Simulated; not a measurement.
# A two-dimensional sheet of InP of the honeycomb type: a line through an energy map

Aim: follow the energy of a two-dimensional sheet of InP of the honeycomb type (2 atoms in the cell) along one coordinate, buckling: height of In1 above P2, with the other held at lattice constant a of the sheet (both vectors scaled alike) = 3.935 Å.

Computed with an electronic-structure code (DFT r2SCAN, scalar-relativistic, plane waves, PAW, unless a step's input says otherwise).

29 further runs of the same task are left out: 29 set aside as unsound or not needed.

### Step 1. The system as given

Symmetry: P-6m2, No. 187, hexagonal system. Conventional cell: a = 3.935 Å, b = 3.935 Å, c = 28.000 Å, α = 90.00°, β = 90.00°, γ = 120.00°. In (site symmetry -6m2) has 3 P at 2.27 Å as nearest neighbours. P (site symmetry -6m2) has 3 In at 2.27 Å as nearest neighbours.

As a file:

```xyz
2
Lattice="3.9350 0.0000 0.0000 -1.9675 3.4078 0.0000 0.0000 0.0000 28.0000" Properties=species:S:1:pos:R:3 pbc="T T T"
In    0.0000    2.2719   14.0000
P     1.9675    1.1359   14.0000
```

This is the geometry of the first run shown, built on a cell relaxed beforehand with the same method.

### Step 2. Plan of the line

Atoms count from 1 in the order of the input.

The lattice constant and the buckling of a sheet are varied, nothing relaxed.

- lattice constant a of the sheet (both vectors scaled alike): 8 values from 3.935 to 4.407 Å
- buckling: height of In1 above P2: 8 values from 0.000 to 1.000 Å

Nothing else is relaxed. Points are written as (first, second).

### Step 3. Point (3.935 Å, 0.000 Å)

The sheet is isolated along c: the input cuts the Coulomb interaction between periodic copies.

File input.yaml:

```yaml
crystal:
  lattice:
    - [3.935, 0.0, 0.0]
    - [-1.9675, 3.4078099639, 0.0]
    - [0.0, 0.0, 28.0]
  atoms:
    - { symbol: In, position: [0.3333333333, 0.6666666667, 0.5] }
    - { symbol: P, position: [0.6666666667, 0.3333333333, 0.5] }
  periodic: [true, true, false]
basis:
  ecutwfc: 500
kpoints:
  mp_grid: { grid: [9, 9, 1] }
hamiltonian:
  xc: r2scan
scf:
  occupations: { method: gaussian, width: 0.02 }
output:
  forces: true
  stress: true
  eigenvalues: true
```

On the command line:

```sh
> dft run input.yaml --threads 1 --pin off --max-ram 3072MiB --backend cpu --events-out ev --progress --plain --runs-dir out
```

Output:

```text
Warning: RAYON_NUM_THREADS=1 ignored (pool sized by the plan → 1); use --threads N
Engine: dft, x86_64-unknown-linux-gnu
Pseudopotentials: kind: paw
Pseudopotential: In, paw, valence charge 13, recommended cutoff 500 eV (meta_gga), In.paw
Pseudopotential: P, paw, valence charge 5, recommended cutoff 500 eV (meta_gga), P.paw
Functional definition: r2SCAN
  parameter k0 = 0.174
  parameter k1 = 0.065
  parameter a1 = 4.9479
  exchange = r2scan_x(k0 = k0, k1 = k1, a1 = a1)
  correlation = r2scan_c
Crystal: 2 atoms, lattice volume = 375.473 Å³
Basis set: ecut = 500 eV, 9505 PW (Γ), exchange–correlation on 120×120×864 points (64 copies of the dense FFT grid, shifted against one another)
Bands: 13, of which v1, the nominal top of the filled ones, is band 9 counted from 1 (8 counted from 0)
Symmetry: 12 space group operations
Space group: P-6m2 (ITA 187), of the structure as read, at distance tolerance 7.2e-5 Å
k-points: 12 of 81 (time reversal used)
Non-local potential: In, projectors of the file, l = 0: 2, l = 1: 2, l = 2: 2, l = 3: 2
Non-local potential: P, projectors of the file, l = 0: 2, l = 1: 2, l = 2: 2
PAW form: soft (Blöchl's): semilocal exchange-correlation on the pseudo side does not see the compensation charge
PAW frozen core: In, regenerated for the run's functional (the file was generated under x = pbe(κ = 0.804, μ = 0.2195149727645171), c = pbe(β = 0.06672455060314922))
PAW frozen core: P, regenerated for the run's functional (the file was generated under x = pbe(κ = 0.804, μ = 0.2195149727645171), c = pbe(β = 0.06672455060314922))
PAW one-centre angular grid: In, 590 points (default); XC on 289 of its mesh's 2783 points in the sphere
PAW one-centre angular grid: P, 302 points (default); XC on 160 Gauss nodes
Initial density: superposition of atomic densities (neutral atoms: chi_scale 0, normalization atom), corrected by the library's trained network
Initial wavefunctions: pseudopotential atomic-orbital guess
Functional: x = r2scan, c = r2scan; τ floored in thin density (d = 2e-4 eV/Å³)
SCF iter   1: F=—  HF=-6370.133311 eV  |F-HF|=—  |Δ(HF+E_count)|=         —  Δρ=2.72e-3  dr2=2.90e-2  dr2_τ=2.32e-2  ethr=1.77e-3  ⟨swp⟩=11.7  Hψ=1544  notcnv=0
preconditioner: auto → none  [insulator: Δε(μ)=2.536 eV  Ē_g=15.516 eV  σ=0.020 eV  W_gap=1.00  n_scr=14 (ndim 8)  ℏωp=8.1 eV  f_vac=0.820  D(μ)=0.00/eV (n_scr^D=0)  ε∞_Penn≈1.3]
SCF iter   2: F=—  HF=-6370.142273 eV  |F-HF|=—  |Δ(HF+E_count)|=   8.96e-3  Δρ=6.93e-4  dr2=1.84e-3  dr2_τ=1.67e-4  ethr=1.61e-4  ⟨swp⟩=4.8  Hψ=540  notcnv=0
SCF iter   3: F=—  HF=-6370.142746 eV  |F-HF|=—  |Δ(HF+E_count)|=   4.73e-4  Δρ=4.24e-4  dr2=3.95e-4  dr2_τ=1.20e-5  ethr=1.02e-5  ⟨swp⟩=3.9  Hψ=414  notcnv=0
SCF iter   4: F=—  HF=-6370.143128 eV  |F-HF|=—  |Δ(HF+E_count)|=   3.82e-4  Δρ=1.26e-4  dr2=4.16e-5  dr2_τ=1.96e-6  ethr=2.20e-6  ⟨swp⟩=3.5  Hψ=298  notcnv=0
SCF iter   5: F=—  HF=-6370.143159 eV  |F-HF|=—  |Δ(HF+E_count)|=   3.10e-5  Δρ=2.03e-5  dr2=1.32e-6  dr2_τ=1.03e-7  ethr=2.31e-7  ⟨swp⟩=3.4  Hψ=362  notcnv=0
iter 6 met the thresholds in force, and the SCF goes on: an eigenvalue changes by 10.70 meV, over its tolerance of 10.00 meV (output.eigenvalues, Limitations)
SCF iter   6: F=-6370.143165 eV  HF=-6370.143164 eV  |F-HF|=1.49e-7  |Δ(HF+E_count)|=   5.26e-6  Δρ=4.43e-6  dr2=5.99e-8  dr2_τ=2.47e-9  ethr=5.56e-10  ⟨swp⟩=10.8  Hψ=1305  notcnv=0
SCF iter   7: F=-6370.143165 eV  HF=-6370.143165 eV  |F-HF|=1.53e-9  |Δ(HF+E_count)|=   1.61e-7  Δρ=1.23e-6  dr2=3.01e-9  dr2_τ=1.58e-10  ethr=3.33e-10  ⟨swp⟩=8.0  Hψ=847  notcnv=0
SCF 1 converged in 7 iterations: F = -6370.143165 eV  dr2 = 3.01e-9
SCF converged after 7 iterations
an eigenvalue changed by more than its tolerance at an iteration that met the thresholds in force, so the SCF went on 1 time: the last check found none over its tolerance
Free energy (F): -6370.143165 eV
Harris-Foulkes:  -6370.143165 eV  (|F-HF|=1.53e-9)
Internal energy: -6370.143165 eV  (E = F + TS)
E sigma→0 (E₀):  -6370.143165 eV
Fermi energy:    -3.940830 eV
--- Per-component energies (eV) ---
  E_band       = -277.808326
  E_kinetic    = 318.239531
  E_local      = -15203.432089  (includes V_loc(G=0)·N_el)
  E_nonlocal   = 402.069424
  E_hartree    = 7344.921271
  E_xc         = -261.215316
  E_vxc        = -174.769362  (∫ρ·V_xc dr)
  E_paw        = -4760.287811  (= ΣΔE_a)
  E_vpaw       = -320.552134  (= ΣTr[D̂ρ^β])
  E_aug_tail   = 0.000008  (compensation charges beyond the density's cutoff)
  E_vtau       = 10.794871  (kinetic-family band-sum trace: ∫τ·v_τ [+ j·A + Jᵃ·Aᵃ] dr)
  E_ewald      = 5788.687114
  E_core_change = 0.874704  (= ΣΔE_core)
  E_smearing   = -0.000000  (= −TS)
  E_closure    = 0.000000  (closes the sum)
  Σ components = -6370.143165   (vs F -6370.143165, Δ=0.00e0)
--- Forces (eV/Å), atoms counted from 1 ---
  atom   1  In     0.00000000    -0.00000000     0.00000000
  atom   2  P      0.00000000     0.00000000     0.00000000
  max |Σ_I F_I| component: 0.00e0 eV/Å
--- 2D stress c σ (N/m, compression-positive) ---
        9.893788       0.000000       0.000000
       -0.000000       9.893788       0.000000
        0.000000       0.000000       0.000000
  P = ½ c Tr σ = 9.8938 N/m
--- Band table (eV; the first three rows and the last of 12) ---
  k-point 0: bands = ["-20.3827", "-20.1723", "-20.1723", "-19.7876", "-19.7876", "-16.5555", "-7.6408", "-5.3234", "-5.3234", "-2.6257", "-0.5610 (-0.5614°)", "-0.0965", "0.3375"]
  k-point 1: bands = ["-20.3817", "-20.1525", "-20.1508", "-19.7960", "-19.7893", "-16.4350", "-7.4842", "-6.4437", "-5.6519", "-1.9069", "-0.3851 (-0.3855°)", "0.0154", "0.3466"]
  k-point 2: bands = ["-20.3926", "-20.0955", "-20.0913", "-19.8171", "-19.7937", "-16.0729", "-8.2864", "-7.0355", "-6.3264", "-1.5839", "-0.1517 (-0.1518°)", "-0.0670", "0.8496"]
  k-point 11: bands = ["-20.3707", "-20.0018", "-19.9800", "-19.8480", "-19.8230", "-14.4288", "-11.2144", "-9.2356", "-5.2560", "-2.3212", "1.0096", "1.1271", "2.8857"]
  ° read free of the cell's end (the report's vacuum.weakly_bound_levels)
```

Run time: 18 s. Hardware: 1 thread of Intel Xeon Platinum 8488C (Sapphire Rapids), shared host; peak memory 1.2 GiB.

This gives gap on the mesh 2.63 eV; ionisation potential 5.26 eV; electron affinity 2.63 eV.

### Step 4. Point (3.935 Å, 0.143 Å)

File input.yaml:

```yaml
crystal:
  lattice:
    - [3.935, 0.0, 0.0]
    - [-1.9675, 3.4078099639, 0.0]
    - [0.0, 0.0, 28.0]
  atoms:
    - { symbol: In, position: [0.3333333333, 0.6666666667, 0.5025535714] }
    - { symbol: P, position: [0.6666666667, 0.3333333333, 0.4974464286] }
  periodic: [true, true, false]
basis:
  ecutwfc: 500
kpoints:
  mp_grid: { grid: [9, 9, 1] }
hamiltonian:
  xc: r2scan
scf:
  occupations: { method: gaussian, width: 0.02 }
output:
  forces: true
  stress: true
  eigenvalues: true
  write_density: true
  write_potential: true
  elf: true
  volumetric_format: npy
```

On the command line:

```sh
> dft run input.yaml --threads 1 --pin off --max-ram 3072MiB --backend cpu --events-out ev --progress --plain --runs-dir out
```

Output:

```text
Warning: RAYON_NUM_THREADS=1 ignored (pool sized by the plan → 1); use --threads N
[... 10 set-up lines as earlier in the session ...]
Crystal: 2 atoms, lattice volume = 375.473 Å³
Basis set: ecut = 500 eV, 9505 PW (Γ), exchange–correlation on 120×120×864 points (64 copies of the dense FFT grid, shifted against one another)
Bands: 13, of which v1, the nominal top of the filled ones, is band 9 counted from 1 (8 counted from 0)
Symmetry: 6 space group operations
Space group: P3m1 (ITA 156), of the structure as read, at distance tolerance 7.2e-5 Å
k-points: 12 of 81 (time reversal used)
[... 10 set-up lines as earlier in the session ...]
SCF iter   1: F=—  HF=-6370.155786 eV  |F-HF|=—  |Δ(HF+E_count)|=         —  Δρ=2.70e-3  dr2=2.86e-2  dr2_τ=2.28e-2  ethr=1.77e-3  ⟨swp⟩=11.8  Hψ=1545  notcnv=0
preconditioner: auto → none  [insulator: Δε(μ)=2.552 eV  Ē_g=15.477 eV  σ=0.020 eV  W_gap=1.00  n_scr=14 (ndim 8)  ℏωp=8.1 eV  f_vac=0.819  D(μ)=0.00/eV (n_scr^D=0)  ε∞_Penn≈1.3]
SCF iter   2: F=—  HF=-6370.165276 eV  |F-HF|=—  |Δ(HF+E_count)|=   9.49e-3  Δρ=7.09e-4  dr2=3.14e-3  dr2_τ=1.60e-4  ethr=1.59e-4  ⟨swp⟩=4.5  Hψ=534  notcnv=0
SCF iter   3: F=—  HF=-6370.165649 eV  |F-HF|=—  |Δ(HF+E_count)|=   3.73e-4  Δρ=4.74e-4  dr2=1.46e-3  dr2_τ=2.44e-5  ethr=1.74e-5  ⟨swp⟩=5.1  Hψ=463  notcnv=0
SCF iter   4: F=—  HF=-6370.165800 eV  |F-HF|=—  |Δ(HF+E_count)|=   1.51e-4  Δρ=2.79e-4  dr2=3.34e-4  dr2_τ=8.88e-6  ethr=8.12e-6  ⟨swp⟩=4.4  Hψ=340  notcnv=0
SCF iter   5: F=—  HF=-6370.165870 eV  |F-HF|=—  |Δ(HF+E_count)|=   7.00e-5  Δρ=1.26e-4  dr2=6.56e-5  dr2_τ=1.06e-6  ethr=1.86e-6  ⟨swp⟩=3.7  Hψ=310  notcnv=0
SCF iter   6: F=—  HF=-6370.165865 eV  |F-HF|=—  |Δ(HF+E_count)|=   5.35e-6  Δρ=3.05e-5  dr2=5.29e-6  dr2_τ=8.06e-8  ethr=3.64e-7  ⟨swp⟩=3.2  Hψ=337  notcnv=0
SCF iter   7: F=—  HF=-6370.165869 eV  |F-HF|=—  |Δ(HF+E_count)|=   4.24e-6  Δρ=6.33e-6  dr2=2.23e-7  dr2_τ=3.98e-9  ethr=2.94e-8  ⟨swp⟩=3.2  Hψ=326  notcnv=0
SCF iter   8: F=-6370.165869 eV  HF=-6370.165869 eV  |F-HF|=4.97e-10  |Δ(HF+E_count)|=   2.77e-7  Δρ=7.01e-7  dr2=3.79e-9  dr2_τ=6.06e-11  ethr=5.56e-10  ⟨swp⟩=21.8  Hψ=1777  notcnv=0
SCF 1 converged in 8 iterations: F = -6370.165869 eV  dr2 = 3.79e-9
WARN: The output density's exchange-correlation potential varies sharply where the density is thin. Do not read a vacuum level from v_tot or v_xc, or from such a field of the output density. On a cell that repeats whose density bears no net charge and no dipole along the vacuum's axis use v_es (v_loc + v_h of the components); under efield.dipole_correction with no amplitude use v_es + v_field, which holds any external_charges[].barrier, or the levels of the report's work_function block, which leave it out; under a non-zero efield.amplitude the vacuum is tilted and has no level; on a cell that repeats and bears such a dipole with no correction it is tilted too, and efield.dipole_correction with no amplitude gives each side of its ramp a level where efield: is served; in a cell that repeats whose density bears a net charge (total_charge, or a fill off its count) it is curved and has none; of a slab under crystal.periodic whose density bears no net charge use v_es, which has a level on each side, short of where the two are joined; of another it falls or rises all the way out and has none; of a slab beside external_charges read slab_vacuum_level instead, which it has where they leave it neutral. The grid or the basis barely resolves most such structure, and the values can differ between equally converged runs; as a rule a tighter scf.convergence.dr2_threshold does not remove it. Where the density itself ripples (under the LDA too) a higher basis.ecutwfc lessens it. The files hold the spikes' plane waves up to the density's cutoff. Files: v_tot_of_output_density and the like, and their columns of v_z.tsv (output.write_potential); v_xc_of_output_density and the like, and their columns of v_comp_z.tsv (output.write_potential_components). Measured: with its Gaussian average of σ = 0.25 Å subtracted twice, the exchange-correlation potential is over 0.1 eV at 134 of the grid points where the equally averaged density (valence and model cores) is under 1e-3 e/Å³, and 0.154 eV at the most among them, at an averaged density of 5.3e-4 e/Å³. The input density's (outcome.potential() and, of a run that writes arrays, v_tot and v_xc) is over 0.1 eV, so measured, at 130 points of its own thin density, 0.156 eV at the most. See output.write_potential in the manual, Limitations
SCF converged after 8 iterations
Free energy (F): -6370.165869 eV
Harris-Foulkes:  -6370.165869 eV  (|F-HF|=4.97e-10)
Internal energy: -6370.165869 eV  (E = F + TS)
E sigma→0 (E₀):  -6370.165869 eV
Fermi energy:    -3.942126 eV
--- Per-component energies (eV) ---
  E_band       = -277.389373
  E_kinetic    = 318.067725
  E_local      = -15196.504239  (includes V_loc(G=0)·N_el)
  E_nonlocal   = 402.049354
  E_hartree    = 7341.702765
  E_xc         = -261.142758
  E_vxc        = -174.670729  (∫ρ·V_xc dr)
  E_paw        = -4760.272105  (= ΣΔE_a)
  E_vpaw       = -320.530961  (= ΣTr[D̂ρ^β])
  E_aug_tail   = 0.000008  (compensation charges beyond the density's cutoff)
  E_vtau       = 10.793928  (kinetic-family band-sum trace: ∫τ·v_τ [+ j·A + Jᵃ·Aᵃ] dr)
  E_ewald      = 5785.058677
  E_core_change = 0.874704  (= ΣΔE_core)
  E_smearing   = -0.000000  (= −TS)
  E_closure    = -0.000000  (closes the sum)
  Σ components = -6370.165869   (vs F -6370.165869, Δ=0.00e0)
--- Forces (eV/Å), atoms counted from 1 ---
  atom   1  In     0.00000000    -0.00000000     0.30943755
  atom   2  P      0.00000000     0.00000000    -0.30944469
  max |Σ_I F_I| component: 7.13e-6 eV/Å
--- 2D stress c σ (N/m, compression-positive) ---
        9.660168      -0.000000       0.000000
       -0.000000       9.660168       0.000000
        0.000000       0.000000       0.000000
  P = ½ c Tr σ = 9.6602 N/m
--- Band table (eV; the first three rows and the last of 12) ---
  k-point 0: bands = ["-20.3472", "-20.1410", "-20.1410", "-19.7681", "-19.7681", "-16.5433", "-7.6454", "-5.2982", "-5.2982", "-2.6196", "-0.6733 (-0.6739°)", "-0.0190", "0.2943"]
  k-point 1: bands = ["-20.3470", "-20.1215", "-20.1199", "-19.7764", "-19.7696", "-16.4214", "-7.4938", "-6.4108", "-5.6235", "-1.9170 (-1.9170°)", "-0.4974 (-0.4980°)", "0.1084", "0.3469"]
  k-point 2: bands = ["-20.3592", "-20.0656", "-20.0617", "-19.7972", "-19.7734", "-16.0562", "-8.2651", "-7.0323", "-6.2924", "-1.5850", "-0.4483 (-0.4483°)", "0.2243", "0.6999"]
  k-point 11: bands = ["-20.3411", "-19.9741", "-19.9533", "-19.8260", "-19.8023", "-14.4062", "-11.1869", "-9.1934", "-5.2647", "-2.3615", "0.9692", "1.1872", "2.8593"]
  ° read free of the cell's end (the report's vacuum.weakly_bound_levels)
```

It took 20 s on 1 thread of Intel Xeon Platinum 8488C (Sapphire Rapids), shared host; peak memory 1.2 GiB.

This gives gap on the mesh 2.65 eV; ionisation potential 5.07 eV (top face), 5.46 eV (bottom face); electron affinity 2.43 eV (top face), 2.81 eV (bottom face).

Plane-averaged electrostatic potential energy of an electron across the slab, counted from the valence-band top:

(z (Å), V (eV)): (8.04, 5.46), (8.30, 5.46), (8.56, 5.46), (8.81, 5.46), (9.07, 5.46), (9.33, 5.46), (9.59, 5.46), (9.85, 5.46), (10.11, 5.46), (10.37, 5.46), (10.63, 5.45), (10.89, 5.45), (11.15, 5.43), (11.41, 5.41), (11.67, 5.35), (11.93, 5.24), (12.19, 5.01), (12.44, 4.52), (12.70, 3.55), (12.96, 1.60), (13.22, -2.54), (13.48, -9.10), (13.74, -14.39), (14.00, -16.06), (14.26, -13.91), (14.52, -8.69), (14.78, -2.97), (15.04, 1.09), (15.30, 3.11), (15.56, 4.10), (15.81, 4.59), (16.07, 4.83), (16.33, 4.96), (16.59, 5.01), (16.85, 5.04), (17.11, 5.06), (17.37, 5.06), (17.63, 5.07), (17.89, 5.07), (18.15, 5.07), (18.41, 5.07), (18.67, 5.07), (18.93, 5.07), (19.19, 5.07), (19.44, 5.07), (19.70, 5.07), (19.96, 5.07)

Density in a lattice plane of the grid's cell (edges 3.94 and 28.00 Å, at 0.333 of the third edge), which holds P.

Ten even steps from '0' (0.00 e/Å³) to '9' (0.74 e/Å³):
```
000000
000000
000000
000000
000000
000000
000000
000000
000111
444909
000121
000000
000000
000000
000000
000000
000000
000000
000000
000000
```
Columns run along the first of these edges and rows up along the second, over one cell in 6 and 20 even steps from the bottom left corner. Atoms in the plane (fractional): P at (0.67, 0.50).

ELF in the same plane.

Ten even steps from '0' (0.00) to '9' (0.84):
```
000000
000000
000000
000000
000000
000000
000000
000010
313787
525807
414999
000121
000000
000000
000000
000000
000000
000000
000000
000000
```
Columns run along the first of these edges and rows up along the second, over one cell in 6 and 20 even steps from the bottom left corner. Atoms in the plane (fractional): P at (0.67, 0.50).

Both are smooth fields of the valence electrons: close to the nuclei they are not physical.

Maxima of ELF outside the ion cores: 0.88 beside P, off the lines to its neighbours, 1.1 Å from P; 0.87 on the P–In line, 0.9 Å from P.

### Step 5. Grid point (3.935 Å, 0.286 Å)

File input.yaml:

```yaml
crystal:
  lattice:
    - [3.935, 0.0, 0.0]
    - [-1.9675, 3.4078099639, 0.0]
    - [0.0, 0.0, 28.0]
  atoms:
    - { symbol: In, position: [0.3333333333, 0.6666666667, 0.5051071429] }
    - { symbol: P, position: [0.6666666667, 0.3333333333, 0.4948928571] }
  periodic: [true, true, false]
basis:
  ecutwfc: 500
kpoints:
  mp_grid: { grid: [9, 9, 1] }
hamiltonian:
  xc: r2scan
scf:
  occupations: { method: gaussian, width: 0.02 }
output:
  forces: true
  stress: true
  eigenvalues: true
```

On the command line:

```sh
> dft run input.yaml --threads 1 --pin off --max-ram 3072MiB --backend cpu --events-out ev --progress --plain --runs-dir out
```

Output, cut to the lines that bear on the results:

```text
Warning: RAYON_NUM_THREADS=1 ignored (pool sized by the plan → 1); use --threads N
[...]
[... 4 set-up lines as earlier in the session ...]
[...]
Crystal: 2 atoms, lattice volume = 375.473 Å³
Basis set: ecut = 500 eV, 9505 PW (Γ), exchange–correlation on 120×120×864 points (64 copies of the dense FFT grid, shifted against one another)
Bands: 13, of which v1, the nominal top of the filled ones, is band 9 counted from 1 (8 counted from 0)
[... 2 set-up lines as earlier in the session ...]
k-points: 12 of 81 (time reversal used)
[...]
SCF iter   1: F=—  HF=-6370.216714 eV  |F-HF|=—  |Δ(HF+E_count)|=         —  Δρ=2.63e-3  dr2=2.70e-2  dr2_τ=2.17e-2  ethr=1.77e-3  ⟨swp⟩=12.6  Hψ=1596  notcnv=0
[...]
SCF iter   7: F=-6370.227185 eV  HF=-6370.227185 eV  |F-HF|=1.06e-7  |Δ(HF+E_count)|=   2.33e-6  Δρ=4.83e-6  dr2=6.12e-8  dr2_τ=3.90e-9  ethr=5.56e-10  ⟨swp⟩=11.5  Hψ=1333  notcnv=0
[...]
SCF converged after 7 iterations
Free energy (F): -6370.227185 eV
[...]
E sigma→0 (E₀):  -6370.227185 eV
Fermi energy:    -3.913074 eV
[...]
--- Forces (eV/Å), atoms counted from 1 ---
  atom   1  In     0.00000000    -0.00000000     0.52550630
  atom   2  P     -0.00000000     0.00000000    -0.52554919
[...]
--- 2D stress c σ (N/m, compression-positive) ---
        8.986474       0.000000       0.000000
       -0.000000       8.986474       0.000000
        0.000000       0.000000       0.000000
  P = ½ c Tr σ = 8.9865 N/m
--- Band table (eV; the first three rows and the last of 12) ---
  k-point 0: bands = ["-20.2440", "-20.0501", "-20.0501", "-19.7096", "-19.7096", "-16.5036", "-7.6610", "-5.2227", "-5.2227", "-2.6036", "-0.8827 (-0.8833°)", "-0.0269", "0.2878"]
[...]
  ° read free of the cell's end (the report's vacuum.weakly_bound_levels)
```

It took 18 s on 1 thread of Intel Xeon Platinum 8488C (Sapphire Rapids), shared host; peak memory 1.3 GiB.

Read from this run: gap on the mesh 2.62 eV; ionisation potential 4.84 eV (top face), 5.60 eV (bottom face); electron affinity 2.23 eV (top face), 2.98 eV (bottom face).

(Part 1 of 2 ends here.)
